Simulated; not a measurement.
# Ir5Rh: a trial structure relaxed, part 3 of 3

The task: take a trial cell of Ir5Rh to zero force and stress.

DFT PBE, scalar-relativistic, plane waves, PAW.

## 5. Full relaxation

The end of the coarse run is made exact in the group found at a tolerance of 0.06 Å and reduced to its primitive cell.

The input, input.yaml:

```yaml
crystal:
  lattice:
    - [2.7429323858, 0.0, 0.0]
    - [0.0, 2.7429323858, 0.0]
    - [0.0, 0.0, 11.4931665619]
  atoms:
    - { symbol: Ir, position: [0.5, 0.5, 0.1672267251] }
    - { symbol: Ir, position: [0.0, 0.0, 0.3321161728] }
    - { symbol: Ir, position: [0.5, 0.5, 0.5] }
    - { symbol: Ir, position: [0.0, 0.0, 0.6678838272] }
    - { symbol: Ir, position: [0.5, 0.5, 0.8327732749] }
    - { symbol: Rh, position: [0.0, 0.0, 0.0] }
basis:
  ecutwfc: 420
kpoints:
  mp_grid: { grid: [14, 14, 4] }
hamiltonian:
  xc: pbe
scf:
  occupations: { method: gaussian, width: 0.1 }
output:
  forces: true
  stress: true
  eigenvalues: true
  write_density: true
  write_potential: true
  elf: true
  volumetric_format: npy
relax:
  adjacent_minimum: "off"
  f_tol: 0.01
  max_steps: 80
  cell: { stress_tol: 0.05 }
```

Started as:

```bash
> dft run input.yaml --threads 1 --pin off --max-ram 2560MiB --backend cpu --events-out ev --progress --plain --runs-dir out
```

Log:

```text
Warning: RAYON_NUM_THREADS=1 ignored (pool sized by the plan → 1); use --threads N
Engine: dft, x86_64-unknown-linux-gnu
Pseudopotentials: kind: paw
Pseudopotential: Ir, paw, valence charge 17, recommended cutoff 420 eV (normal), Ir.paw
Pseudopotential: Rh, paw, valence charge 17, recommended cutoff 420 eV (normal), Rh.paw
Functional definition: PBE
  parameter kappa = 0.804
  parameter beta = 0.06672455060314922
  exchange = pbe_x(kappa = kappa, mu = beta*pi^2/3)
  correlation = pbe_c(beta = beta)
Crystal: 6 atoms, lattice volume = 86.471 Å³
Basis set: ecut = 420 eV, 1723 PW (Γ), exchange–correlation on 40×40×160 points (8 copies of the dense FFT grid, shifted against one another)
Bands: 62, of which v1, the nominal top of the filled ones, is band 51 counted from 1 (50 counted from 0)
Symmetry: 16 space group operations
Space group: P4/mmm (ITA 123), of the structure as read, at distance tolerance 4.4e-5 Å
k-points: 108 of 784
Non-local potential: Ir, projectors of the file, l = 0: 3, l = 1: 2, l = 2: 2, l = 3: 1
Non-local potential: Rh, projectors of the file, l = 0: 3, l = 1: 2, l = 2: 2, l = 3: 1
PAW form: soft (Blöchl's): semilocal exchange-correlation on the pseudo side does not see the compensation charge
PAW one-centre angular grid: Ir, 590 points (default); XC on 64 Gauss nodes
PAW one-centre angular grid: Rh, 590 points (default); XC on 64 Gauss nodes
Initial density: superposition of atomic densities (neutral atoms: chi_scale 0, normalization atom), corrected by the library's trained network
Initial wavefunctions: pseudopotential atomic-orbital guess
Functional: x = pbe(κ = 0.804, μ = 0.2195149727645171), c = pbe(β = 0.06672455060314922)
SCF iter   1: F=—  HF=-66079.465829 eV  |F-HF|=—  |Δ(HF+E_count)|=         —  Δρ=5.59e-3  dr2=4.75e-2  ethr=1.77e-3  ⟨swp⟩=5.4  Hψ=21173  notcnv=0  defer=61
preconditioner: auto → Kerker (q_TF=auto, 2.804 Å⁻¹)  [metal: Δε(μ)=0.005 eV  Ē_g=7.138 eV  σ=0.100 eV  W_gap=0.03  n_scr=30 (ndim 8)  ℏωp=29.3 eV  f_vac=0.000  D(μ)=6.43/eV (n_scr^D=84)]
SCF iter   2: F=—  HF=-66079.471521 eV  |F-HF|=—  |Δ(HF+E_count)|=   5.69e-3  Δρ=3.02e-3  dr2=1.58e-2  ethr=4.66e-5  ⟨swp⟩=1.7  Hψ=8404  notcnv=0  defer=67
SCF iter   3: F=—  HF=-66079.472575 eV  |F-HF|=—  |Δ(HF+E_count)|=   1.05e-3  Δρ=3.51e-4  dr2=6.83e-4  ethr=1.55e-5  ⟨swp⟩=1.1  Hψ=6277  notcnv=0  defer=67
SCF iter   4: F=—  HF=-66079.472528 eV  |F-HF|=—  |Δ(HF+E_count)|=   4.66e-5  Δρ=1.38e-4  dr2=6.32e-5  ethr=6.70e-7  ⟨swp⟩=1.2  Hψ=6413  notcnv=0  defer=67
SCF iter   5: F=—  HF=-66079.472546 eV  |F-HF|=—  |Δ(HF+E_count)|=   1.80e-5  Δρ=3.38e-5  dr2=3.25e-6  ethr=6.19e-8  ⟨swp⟩=2.1  Hψ=8387  notcnv=0  defer=67
SCF iter   6: F=—  HF=-66079.472546 eV  |F-HF|=—  |Δ(HF+E_count)|=   5.18e-8  Δρ=7.26e-6  dr2=1.40e-7  ethr=3.19e-9  ⟨swp⟩=1.3  Hψ=6364  notcnv=0  defer=67
SCF iter   7: F=-66079.472546 eV  HF=-66079.472546 eV  |F-HF|=2.43e-8  |Δ(HF+E_count)|=   5.43e-9  Δρ=2.21e-6  dr2=2.64e-8  ethr=9.80e-11  ⟨swp⟩=11.4  Hψ=38980  notcnv=0
SCF 1 converged in 7 iterations: F = -66079.472546 eV  dr2 = 2.64e-8
relax step   1: F+E_penalty+E_count = -66079.47254619 eV  Δ(F+E_penalty+E_count) = +0.000e0 eV  max|allowed force component| = 4.418e-2 eV/Å  Δτ_max = 0.0000 Å  P = +0.286 GPa  Ω = 86.471 Å³  (7 SCF iters, dr2 threshold 1.00e-7 eV, accepted)
Crystal: 6 atoms, lattice volume = 86.626 Å³
Basis set: ecut = 420 eV, 1739 PW (Γ), exchange–correlation on 40×40×160 points (8 copies of the dense FFT grid, shifted against one another)
Initial density: handed on by an earlier stage of this run
Initial wavefunctions: those handed on with the density
iter 1 solved again at ethr=4.62e-6 eV; its pass at ethr=3.10e-3 eV (dr2=4.71e-3 eV) is discarded
SCF iter   1: F=—  HF=-66079.461604 eV  |F-HF|=—  |Δ(HF+E_count)|=         —  Δρ=2.21e-3  dr2=4.81e-3  ethr=4.62e-6  ⟨swp⟩=2.2  Hψ=30874  notcnv=0
preconditioner: auto → Kerker (q_TF=auto, 2.804 Å⁻¹)  [metal: Δε(μ)=0.010 eV  Ē_g=7.122 eV  σ=0.100 eV  W_gap=0.05  n_scr=30 (ndim 8)  ℏωp=29.3 eV  f_vac=0.000  D(μ)=6.41/eV (n_scr^D=84)]
SCF iter   2: F=—  HF=-66079.461545 eV  |F-HF|=—  |Δ(HF+E_count)|=   5.87e-5  Δρ=1.20e-3  dr2=1.71e-3  ethr=4.62e-6  ⟨swp⟩=1.0  Hψ=6696  notcnv=0
SCF iter   3: F=—  HF=-66079.461493 eV  |F-HF|=—  |Δ(HF+E_count)|=   5.23e-5  Δρ=1.19e-4  dr2=9.61e-5  ethr=1.68e-6  ⟨swp⟩=1.0  Hψ=6696  notcnv=0
SCF iter   4: F=—  HF=-66079.461503 eV  |F-HF|=—  |Δ(HF+E_count)|=   1.04e-5  Δρ=5.14e-5  dr2=1.10e-5  ethr=9.43e-8  ⟨swp⟩=1.0  Hψ=6700  notcnv=0
SCF iter   5: F=—  HF=-66079.461502 eV  |F-HF|=—  |Δ(HF+E_count)|=   6.06e-7  Δρ=1.57e-5  dr2=6.23e-7  ethr=1.08e-8  ⟨swp⟩=1.4  Hψ=6958  notcnv=0
SCF iter   6: F=-66079.461502 eV  HF=-66079.461502 eV  |F-HF|=3.25e-8  |Δ(HF+E_count)|=   1.34e-8  Δρ=4.38e-6  dr2=4.04e-8  ethr=5.88e-10  ⟨swp⟩=8.0  Hψ=36232  notcnv=0
SCF 2 converged in 6 iterations: F = -66079.461502 eV  dr2 = 4.04e-8
relax step   2: F+E_penalty+E_count = -66079.46150231 eV  Δ(F+E_penalty+E_count) = +1.104e-2 eV  max|allowed force component| = 9.666e-2 eV/Å  Δτ_max = 0.0051 Å  P = -0.319 GPa  Ω = 86.626 Å³  energy of the carried Pulay correction = -8.430e-5 eV  (6 SCF iters, dr2 threshold 6.00e-7 eV, rejected (line search))
Crystal: 6 atoms, lattice volume = 86.566 Å³
Basis set: ecut = 420 eV, 1707 PW (Γ), exchange–correlation on 40×40×160 points (8 copies of the dense FFT grid, shifted against one another)
iter 1 solved again at ethr=1.30e-6 eV; its pass at ethr=3.10e-3 eV (dr2=1.32e-3 eV) is discarded
SCF iter   1: F=—  HF=-66079.481241 eV  |F-HF|=—  |Δ(HF+E_count)|=         —  Δρ=1.32e-3  dr2=1.51e-3  ethr=1.30e-6  ⟨swp⟩=2.0  Hψ=32580  notcnv=0
preconditioner: auto → Kerker (q_TF=auto, 2.804 Å⁻¹)  [metal: Δε(μ)=0.004 eV  Ē_g=7.130 eV  σ=0.100 eV  W_gap=0.02  n_scr=30 (ndim 8)  ℏωp=29.3 eV  f_vac=0.000  D(μ)=6.54/eV (n_scr^D=84)]
SCF iter   2: F=—  HF=-66079.481224 eV  |F-HF|=—  |Δ(HF+E_count)|=   1.70e-5  Δρ=7.25e-4  dr2=5.70e-4  ethr=1.30e-6  ⟨swp⟩=1.0  Hψ=6696  notcnv=0
SCF iter   3: F=—  HF=-66079.481209 eV  |F-HF|=—  |Δ(HF+E_count)|=   1.50e-5  Δρ=7.29e-5  dr2=3.54e-5  ethr=5.59e-7  ⟨swp⟩=1.0  Hψ=6697  notcnv=0
SCF iter   4: F=—  HF=-66079.481219 eV  |F-HF|=—  |Δ(HF+E_count)|=   1.02e-5  Δρ=2.74e-5  dr2=3.36e-6  ethr=3.47e-8  ⟨swp⟩=1.1  Hψ=6707  notcnv=0
SCF iter   5: F=—  HF=-66079.481225 eV  |F-HF|=—  |Δ(HF+E_count)|=   5.50e-6  Δρ=7.73e-6  dr2=1.55e-7  ethr=3.29e-9  ⟨swp⟩=1.3  Hψ=6865  notcnv=0
SCF iter   6: F=—  HF=-66079.481225 eV  |F-HF|=—  |Δ(HF+E_count)|=  2.33e-10  Δρ=2.09e-6  dr2=7.02e-9  ethr=1.52e-10  ⟨swp⟩=1.4  Hψ=6803  notcnv=0
SCF iter   7: F=—  HF=-66079.481225 eV  |F-HF|=—  |Δ(HF+E_count)|=  3.64e-10  Δρ=7.75e-7  dr2=8.18e-10  ethr=6.88e-12  ⟨swp⟩=2.1  Hψ=8368  notcnv=0
SCF iter   8: F=-66079.481225 eV  HF=-66079.481225 eV  |F-HF|=0.00e0  |Δ(HF+E_count)|=  4.37e-11  Δρ=3.14e-7  dr2=3.26e-11  ethr=1.00e-12  ⟨swp⟩=5.0  Hψ=30620  notcnv=0
SCF 3 converged in 8 iterations: F = -66079.481225 eV  dr2 = 3.26e-11
relax step   3: F+E_penalty+E_count = -66079.48122486 eV  Δ(F+E_penalty+E_count) = -8.679e-3 eV  max|allowed force component| = 4.254e-3 eV/Å  Δτ_max = 0.0009 Å  P = -0.111 GPa  Ω = 86.566 Å³  energy of the carried Pulay correction = -5.146e-5 eV  (8 SCF iters, accepted)
Crystal: 6 atoms, lattice volume = 86.536 Å³
iter 1 solved again at ethr=1.43e-8 eV; its pass at ethr=3.10e-3 eV (dr2=1.45e-5 eV) is discarded
SCF iter   1: F=—  HF=-66079.481229 eV  |F-HF|=—  |Δ(HF+E_count)|=         —  Δρ=7.34e-5  dr2=1.46e-5  ethr=1.43e-8  ⟨swp⟩=2.2  Hψ=24673  notcnv=0
preconditioner: auto → Kerker (q_TF=auto, 2.804 Å⁻¹)  [metal: Δε(μ)=0.007 eV  Ē_g=7.133 eV  σ=0.100 eV  W_gap=0.04  n_scr=30 (ndim 8)  ℏωp=29.3 eV  f_vac=0.000  D(μ)=6.53/eV (n_scr^D=84)]
SCF iter   2: F=—  HF=-66079.481252 eV  |F-HF|=—  |Δ(HF+E_count)|=   2.33e-5  Δρ=3.36e-5  dr2=3.65e-6  ethr=1.43e-8  ⟨swp⟩=1.0  Hψ=6696  notcnv=0
SCF iter   3: F=—  HF=-66079.481252 eV  |F-HF|=—  |Δ(HF+E_count)|=   1.26e-7  Δρ=4.84e-6  dr2=1.28e-7  ethr=3.58e-9  ⟨swp⟩=1.0  Hψ=6696  notcnv=0
iter 4 did not close the SCF: its close was put off for the readings that it lacked (scf_convergence_deferred on its scf_iter line)
SCF iter   4: F=-66079.481252 eV  HF=-66079.481252 eV  |F-HF|=9.52e-9  |Δ(HF+E_count)|=   5.75e-9  Δρ=9.95e-7  dr2=9.92e-9  ethr=1.25e-10  ⟨swp⟩=1.0  Hψ=6696  notcnv=0
iter 5 did not close the SCF: its close was put off for the readings that it lacked (scf_convergence_deferred on its scf_iter line)
SCF iter   5: F=-66079.481252 eV  HF=-66079.481252 eV  |F-HF|=9.60e-10  |Δ(HF+E_count)|=  4.51e-10  Δρ=3.59e-7  dr2=1.01e-9  ethr=9.72e-12  ⟨swp⟩=1.1  Hψ=6707  notcnv=0
SCF iter   6: F=-66079.481252 eV  HF=-66079.481252 eV  |F-HF|=0.00e0  |Δ(HF+E_count)|=  4.37e-11  Δρ=1.12e-7  dr2=1.29e-11  ethr=1.00e-12  ⟨swp⟩=4.8  Hψ=27909  notcnv=0
SCF 4 converged in 6 iterations: F = -66079.481252 eV  dr2 = 1.29e-11
relax step   4: F+E_penalty+E_count = -66079.48125230 eV  Δ(F+E_penalty+E_count) = -2.745e-5 eV  max|allowed force component| = 1.414e-3 eV/Å  Δτ_max = 0.0003 Å  P = -0.002 GPa  Ω = 86.536 Å³  energy of the carried Pulay correction = -3.553e-5 eV  (6 SCF iters, accepted)
Initial wavefunctions: pseudopotential atomic-orbital guess (no wavefunctions were taken with the density)
iter 1 solved again at ethr=4.33e-8 eV; its pass at ethr=3.10e-3 eV (dr2=4.42e-5 eV) is discarded
SCF iter   1: F=—  HF=-66079.481259 eV  |F-HF|=—  |Δ(HF+E_count)|=         —  Δρ=3.22e-5  dr2=1.09e-7  ethr=4.33e-8  ⟨swp⟩=3.5  Hψ=37486  notcnv=0
SCF iter   2: F=—  HF=-66079.481285 eV  |F-HF|=—  |Δ(HF+E_count)|=   2.59e-5  Δρ=1.57e-5  dr2=2.31e-8  ethr=1.07e-10  ⟨swp⟩=2.1  Hψ=11625  notcnv=0
SCF iter   3: F=—  HF=-66079.481285 eV  |F-HF|=—  |Δ(HF+E_count)|=   1.23e-7  Δρ=1.96e-6  dr2=8.50e-10  ethr=2.26e-11  ⟨swp⟩=2.7  Hψ=11642  notcnv=0
iter 4 did not close the SCF: its close was put off for the readings that it lacked (scf_convergence_deferred on its scf_iter line)
SCF iter   4: F=-66079.481285 eV  HF=-66079.481285 eV  |F-HF|=5.82e-11  |Δ(HF+E_count)|=   1.35e-9  Δρ=2.60e-7  dr2=5.52e-11  ethr=1.00e-12  ⟨swp⟩=2.3  Hψ=9629  notcnv=0
iter 5 did not close the SCF: its close was put off for the readings that it lacked (scf_convergence_deferred on its scf_iter line)
SCF iter   5: F=-66079.481285 eV  HF=-66079.481285 eV  |F-HF|=0.00e0  |Δ(HF+E_count)|=    0.00e0  Δρ=9.01e-8  dr2=4.78e-12  ethr=1.00e-12  ⟨swp⟩=1.0  Hψ=6696  notcnv=0
iter 6 did not close the SCF: its close was put off for the readings that it lacked (scf_convergence_deferred on its scf_iter line)
SCF iter   6: F=-66079.481285 eV  HF=-66079.481285 eV  |F-HF|=2.91e-11  |Δ(HF+E_count)|=    0.00e0  Δρ=1.45e-8  dr2=9.03e-13  ethr=1.00e-12  ⟨swp⟩=1.0  Hψ=6696  notcnv=0
iter 7 did not close the SCF: its close was put off for the readings that it lacked (scf_convergence_deferred on its scf_iter line)
SCF iter   7: F=-66079.481285 eV  HF=-66079.481285 eV  |F-HF|=1.46e-11  |Δ(HF+E_count)|=    0.00e0  Δρ=6.96e-9  dr2=2.02e-13  ethr=1.00e-12  ⟨swp⟩=1.0  Hψ=6696  notcnv=0
SCF iter   8: F=-66079.481285 eV  HF=-66079.481285 eV  |F-HF|=0.00e0  |Δ(HF+E_count)|=    0.00e0  Δρ=1.50e-9  dr2=6.03e-15  ethr=1.00e-12  ⟨swp⟩=2.2  Hψ=18921  notcnv=0
SCF 5 converged in 8 iterations: F = -66079.481285 eV  dr2 = 6.03e-15
relax step   5: F+E_penalty+E_count = -66079.48128508 eV  Δ(F+E_penalty+E_count) = -3.277e-5 eV  max|allowed force component| = 1.422e-3 eV/Å  Δτ_max = 0.0000 Å  P = -0.003 GPa  Ω = 86.536 Å³  stress off target by 8.66e-3 GPa  SCF on the basis re-selected at this cell (its energy is not comparable with the rows above)  (8 SCF iters)
basis re-selected at this cell: Δ(F+E_penalty+E_count) = -3.277e-5 eV, ΔP = -0.001 GPa vs the last step (what re-selecting the basis moved, of the pressure what is left beyond the Pulay correction that the steps carried, after the strain that the cell walked since its last selection, with what the two solves' SCF thresholds leave and, on support functions, any second-order correction that the steps lacked; it is no measure of the basis error at this ecutwfc). This SCF's stress stands 8.66e-3 GPa from its target on what of the cell is left free (relax.cell.stress_tol is 5.00e-2 GPa) and its largest allowed force component is 1.42e-3 eV/Å (relax.f_tol is 1.00e-2 eV/Å): within both
SCF converged after 8 iterations
Free energy (F): -66079.481285 eV
Harris-Foulkes:  -66079.481285 eV  (|F-HF|=0.00e0)
Internal energy: -66079.448634 eV  (E = F + TS)
E sigma→0 (E₀):  -66079.464959 eV
Entropy (-TS):   -0.032651 eV (-5.442 meV/atom)
Fermi energy:    24.470434 eV
--- Per-component energies (eV) ---
  E_band       = -562.965589
  E_kinetic    = 3684.583219
  E_local      = -7050.506933  (includes V_loc(G=0)·N_el)
  E_nonlocal   = 717.008843
  E_hartree    = 2646.796237
  E_xc         = -1560.921241
  E_vxc        = -1777.971745  (∫ρ·V_xc dr)
  E_paw        = -49703.380948  (= ΣΔE_a)
  E_vpaw       = -1429.672589  (= ΣTr[D̂ρ^β])
  E_aug_tail   = 0.001140  (compensation charges beyond the density's cutoff)
  E_ewald      = -14813.028952
  E_smearing   = -0.032651  (= −TS)
  E_closure    = -0.000000  (closes the sum)
  Σ components = -66079.481285   (vs F -66079.481285, Δ=0.00e0)
--- Forces (eV/Å), atoms counted from 1 ---
  atom   1  Ir    -0.00000000     0.00000000    -0.00018085
  atom   2  Ir    -0.00000000     0.00000000     0.00142244
  atom   3  Ir    -0.00000000    -0.00000000    -0.00000000
  atom   4  Ir     0.00000000     0.00000000    -0.00142244
  atom   5  Ir     0.00000000     0.00000000     0.00018085
  atom   6  Rh    -0.00000000     0.00000000     0.00000000
  max |Σ_I F_I| component: 1.08e-19 eV/Å
--- Stress (GPa, compression-positive) ---
        0.000178      -0.000000      -0.000000
       -0.000000       0.000178       0.000000
       -0.000000       0.000000      -0.008657
  P = ⅓ Tr σ = -0.0028 GPa (-0.028 kbar)
--- Band table (eV; the first three rows and the last of 108) ---
  k-point 0: bands = ["-68.3206", "-68.3139", "-68.2082", "-68.1569", "-68.1567", "-54.3968", "-25.4515", "-25.3229", "-25.0812", "-25.0613", "-25.0613", "-25.0170", "-25.0170", "-24.9235", "-24.8666", "-24.8666", "-24.8382", "-24.8093", "-24.8093", "-24.7919", "-24.7919", "-22.2966", "-22.0911", "-22.0911", "13.8992", "15.1880", "15.9667", "16.9409", "17.2742", "17.5253", "18.0742", "18.2002", "18.5247", "19.8049", "20.0117", "20.8634", "20.8634", "20.9749", "21.6600", "21.6600", "21.8474", "21.8474", "22.2357", "22.2766", "22.6424", "22.8056", "23.3755", "23.3960", "23.7787", "23.8073", "23.9201", "23.9201", "24.1541", "24.1541", "24.6665", "24.8763", "25.3158", "25.8536", "25.8536", "26.4615", "35.0796", "36.1471"]
  k-point 1: bands = ["-68.3206", "-68.3139", "-68.2082", "-68.1569", "-68.1566", "-54.3968", "-25.4509", "-25.3247", "-25.0774", "-25.0612", "-25.0612", "-25.0172", "-25.0172", "-24.9287", "-24.8661", "-24.8661", "-24.8357", "-24.8104", "-24.8104", "-24.7912", "-24.7912", "-22.2966", "-22.0911", "-22.0911", "13.9596", "14.9216", "16.3116", "16.9556", "17.1819", "17.5496", "17.9694", "18.1561", "18.6984", "19.4989", "20.2822", "20.9100", "20.9100", "20.9171", "21.3847", "21.3847", "21.8994", "21.9587", "22.2235", "22.2235", "22.7128", "23.3018", "23.3752", "23.3752", "23.4034", "23.6180", "23.7990", "23.9939", "24.5226", "24.6937", "24.6937", "24.9989", "25.2832", "25.7035", "25.7035", "26.0316", "35.6355", "36.3921"]
  k-point 2: bands = ["-68.3206", "-68.3139", "-68.2082", "-68.1569", "-68.1566", "-54.3968", "-25.4503", "-25.3263", "-25.0735", "-25.0611", "-25.0611", "-25.0174", "-25.0174", "-24.9339", "-24.8657", "-24.8657", "-24.8334", "-24.8114", "-24.8114", "-24.7906", "-24.7906", "-22.2966", "-22.0911", "-22.0911", "14.0411", "14.7077", "16.6922", "16.9410", "17.0184", "17.5818", "17.8821", "18.1005", "18.9333", "19.2187", "20.4704", "20.8290", "20.9926", "20.9926", "21.2009", "21.2009", "21.7031", "21.7617", "22.7144", "22.7144", "22.8168", "22.8168", "23.0389", "23.0920", "23.4827", "23.4888", "24.1371", "24.3782", "24.9010", "25.1001", "25.1096", "25.1796", "25.1796", "25.2236", "25.3781", "25.3781", "36.9000", "36.9084"]
  k-point 107: bands = ["-68.2709", "-68.2709", "-68.1747", "-68.1199", "-68.1199", "-54.3357", "-25.4679", "-25.4679", "-25.3968", "-25.3968", "-25.2106", "-25.2106", "-25.1309", "-25.1309", "-25.1301", "-25.1270", "-25.0821", "-25.0821", "-25.0399", "-24.9623", "-24.9593", "-22.3822", "-22.3822", "-22.2480", "17.1187", "17.1935", "17.5014", "17.5766", "17.6841", "17.6841", "18.0580", "18.0580", "18.5644", "18.9851", "19.9265", "19.9265", "20.0712", "20.0712", "22.8583", "22.9043", "23.6537", "23.6537", "23.8592", "23.8592", "24.5718", "24.8260", "24.8429", "24.8836", "25.1840", "25.9178", "25.9203", "26.0078", "26.0688", "26.0711", "28.4638", "28.4638", "28.9031", "28.9031", "32.6504", "32.7405", "33.2668", "33.2668"]
--- Relaxed structure (4 steps of the walk, 3 accepted, 1 SCFs on fresh bases) ---
  F+E_penalty+E_count = -66079.48128508 eV   max|allowed force component| = 1.422e-3 eV/Å   (the final SCF, on the basis selected at the relaxed cell)
  cell:  # Å, volume = 86.5364 Å³
    - [2.7326061974514237, -5.97313445071952e-35, 0.0]
    - [-5.97313445071952e-35, 2.7326061974514237, 0.0]
    - [0.0, 0.0, 11.588969333893502]
  atoms:
    - { symbol: Ir, position: [0.49999999999999994, 0.49999999999999994, 0.16716410766332215] }
    - { symbol: Ir, position: [1.1519528630629174e-35, -1.8284966080363761e-37, 0.3321883404459396] }
    - { symbol: Ir, position: [0.49999999999999994, 0.49999999999999994, 0.5] }
    - { symbol: Ir, position: [8.228234736163695e-36, -1.2799476256254635e-36, 0.6678116595540602] }
    - { symbol: Ir, position: [0.49999999999999994, 0.49999999999999994, 0.832835892336678] }
    - { symbol: Rh, position: [-4.882085943457126e-35, 6.948287110538232e-36, 7.861208706395219e-22] }
```

Run time: 84 s. Hardware: 1 thread of Intel Xeon 6975P-C (Granite Rapids), shared host; peak memory 0.71 GiB.

Relaxation path:

| step | energy from step 1 (eV/cell) | largest force component (eV/Å) | pressure (GPa) | volume (Å³) |
| --- | --- | --- | --- | --- |
| 1 | 0.0000 | 0.0442 | 0.29 | 86.47 |
| 2 | 0.0110 | 0.0967 | -0.32 | 86.63 |
| 3 | -0.0087 | 0.0043 | -0.11 | 86.57 |
| 4 | -0.0087 | 0.0014 | 0.00 | 86.54 |
| 5 | -0.0087 | 0.0014 | 0.00 | 86.54 |

Step 1 is the start. Step 5 repeats the geometry before it on a plane-wave basis chosen anew for that cell, so its energy need not be comparable with the rows above. Step 2 was tried and not accepted.

|  | before | after | change |
| --- | --- | --- | --- |
| a (Å) | 2.743 | 2.733 | -0.4 % |
| b (Å) | 2.743 | 2.733 | -0.4 % |
| c (Å) | 11.493 | 11.589 | +0.8 % |
| volume (Å³/atom) | 14.41 | 14.42 | +0.1 % |
| shortest distance (Å) | 2.712 | 2.719 | +0.3 % |
| space group (0.01 Å) | P4/mmm | P4/mmm | same |

The run keeps the 16 symmetry operations of the start, so it could not have lowered the symmetry.

Density in a lattice plane of the grid's cell (edges 2.73 and 11.59 Å, at 0.000 of the third edge), which holds Ir and Rh.

Ten even steps from '0' (0.17 e/Å³) to '9' (15.09 e/Å³):
```
310001
000000
000000
000000
000000
530003
540004
100000
000000
000000
000000
100000
540004
530003
000000
000000
000000
000000
310001
950005
```
Columns run along the first of these edges and rows up along the second, over one cell in 6 and 20 even steps from the bottom left corner. Atoms in the plane (fractional): Ir at (0.00, 0.33), Ir at (0.00, 0.67), Rh at (1.00, 0.00).

ELF in the same plane.

Values, 12 rows by 6 columns:
```
0.32 0.24 0.25 0.31 0.25 0.24
0.15 0.21 0.31 0.36 0.31 0.21
0.39 0.30 0.28 0.31 0.28 0.30
0.32 0.65 0.38 0.36 0.38 0.65
0.37 0.28 0.29 0.31 0.29 0.28
0.14 0.20 0.31 0.36 0.31 0.20
0.37 0.28 0.29 0.31 0.29 0.28
0.32 0.65 0.38 0.36 0.38 0.65
0.39 0.30 0.28 0.31 0.28 0.30
0.15 0.21 0.31 0.36 0.31 0.21
0.32 0.24 0.25 0.31 0.25 0.24
0.77 0.73 0.35 0.27 0.35 0.73
```
Columns run along the first of these edges and rows up along the second, over one cell in 6 and 12 even steps from the bottom left corner. Atoms in the plane (fractional): Ir at (0.00, 0.33), Ir at (0.00, 0.67), Rh at (1.00, 0.00).

Both are smooth fields of the valence electrons: close to the nuclei they are not physical.

## 6. Summary of results

What follows sums up all 3 parts. Changes of volume or cell count from the first structure of part 1.

| quantity | value |
| --- | --- |
| symmetry at the end (tolerance 0.05 Å) | space group P4/mmm (No. 123) |
| conventional cell | a = 2.733 Å, b = 2.733 Å, c = 11.589 Å, α = 90.00°, β = 90.00°, γ = 90.00° |
| volume | 14.42 Å³/atom |
| energy over the elements | 0.00 eV/atom |
| gap on the mesh | none (metal) |

In words: The space group P4/mmm (No. 123) is kept, and the volume per atom grows by 2.2 % from the first guess. The formation energy of this structure is too near zero to say whether it is bound against the elements. No finished test with a distortion of lower symmetry is shown, so the end may be a saddle point. Spin-orbit coupling is left out for Ir. Other magnetic orders were not searched.
